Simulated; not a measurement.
I need a single point in a Gaussian basis of CH5AlO2Si, SMILES [OH][Al]1[CH2][SiH]1O. Use the program through its Python package. Use: r2SCAN, def2-TZVP basis, multiplicity 1.

```yaml
atoms:
  - { symbol: O, position_ang: [-3.1066, -0.2538, 0.5735] }
  - { symbol: Al, position_ang: [-1.4074, -0.0871, 0.0299] }
  - { symbol: C, position_ang: [0.1464, 0.8524, -0.6632] }
  - { symbol: Si, position_ang: [0.9053, -0.8564, -0.3086] }
  - { symbol: O, position_ang: [1.7743, -0.8756, 1.1124] }
  - { symbol: H, position_ang: [-3.1413, 0.0579, 1.5182] }
  - { symbol: H, position_ang: [0.6214, 1.6329, 0.0255] }
  - { symbol: H, position_ang: [0.1725, 1.1241, -1.7344] }
  - { symbol: H, position_ang: [1.5370, -1.3038, -1.4729] }
  - { symbol: H, position_ang: [2.5815, -0.3416, 0.9226] }
```

`energy.py`:
```python
"""Single point of CH5AlO2Si in a Gaussian basis."""

from pathlib import Path

import dft as az

BASIS_SET = "def2-TZVP"
XC = "r2scan"

geometry_ang = [
    ("O", [-3.1066, -0.2538, 0.5735]),
    ("Al", [-1.4074, -0.0871, 0.0299]),
    ("C", [0.1464, 0.8524, -0.6632]),
    ("Si", [0.9053, -0.8564, -0.3086]),
    ("O", [1.7743, -0.8756, 1.1124]),
    ("H", [-3.1413, 0.0579, 1.5182]),
    ("H", [0.6214, 1.6329, 0.0255]),
    ("H", [0.1725, 1.1241, -1.7344]),
    ("H", [1.537, -1.3038, -1.4729]),
    ("H", [2.5815, -0.3416, 0.9226]),
]
geometry = az.Crystal.molecule()
for symbol, xyz in geometry_ang:
    geometry = geometry.atom(symbol, xyz)

model = geometry.calculation()
model = model.basis(gaussian=BASIS_SET)
model = model.functional(XC).orbitals()
done = model.run(threads=1, pin="off", runs_dir="runs")
report = done.report

print(f"E = {report['free_energy_ev']:.6f} eV = {report['free_energy_ev'] / 27.211386246:.7f} Ha")
print("converged:", report["converged"], " doubts:", report["published_state_doubts"] or "none")

field = report["mean_field"]
print("<S^2> =", round(abs(field["state"]["spin_squared"]), 4), " all-electron relativity setting:", field["relativity"])
print("passes:", field["passes"])
if "symmetry" in field:
    print("occupied orbitals by irrep:", field["symmetry"]["occupied"])

lines = Path(report["orbitals_path"]).read_text().splitlines()
field_of = lambda key: [line.split("=")[1].strip() for line in lines if line.startswith(key)]
orbitals = [(27.211386 * float(e), s, float(n)) for e, s, n in zip(field_of("Ene="), field_of("Spin="), field_of("Occup="))]
homo = max(e for e, _, n in orbitals if n > 0.5)
lumo = min(e for e, _, n in orbitals if n < 0.5)
print(f"HOMO {homo:.3f} eV, LUMO {lumo:.3f} eV, gap {lumo - homo:.3f} eV")
```

`python energy.py` gives:
```text
E = -19686.350501 eV = -723.4600370 Ha
converged: True  doubts: none
<S^2> = 0.0  all-electron relativity setting: none
passes: {'evaluations': 18, 'products': 14}
occupied orbitals by irrep: [{'A': 27}, {'A': 27}]
HOMO -4.593 eV, LUMO -2.058 eV, gap 2.535 eV
```

Notes:
- Total energies depend on the basis set; only differences at equal settings carry meaning.
- The geometry is a force-field or estimated start, not a minimum of this method, and the basis set is short of its limit.
- Levels such as HOMO and LUMO are orbital energies: with these approximate functionals they aren't the ionisation energy and electron affinity, and their gap isn't the fundamental gap.
- Run time: 7.1 s on 1 thread of AMD EPYC 9R14 (Zen 4), on a shared host, peak memory 0.32 GiB.

(Lines on the test bed's own set-up are left out of the output.)
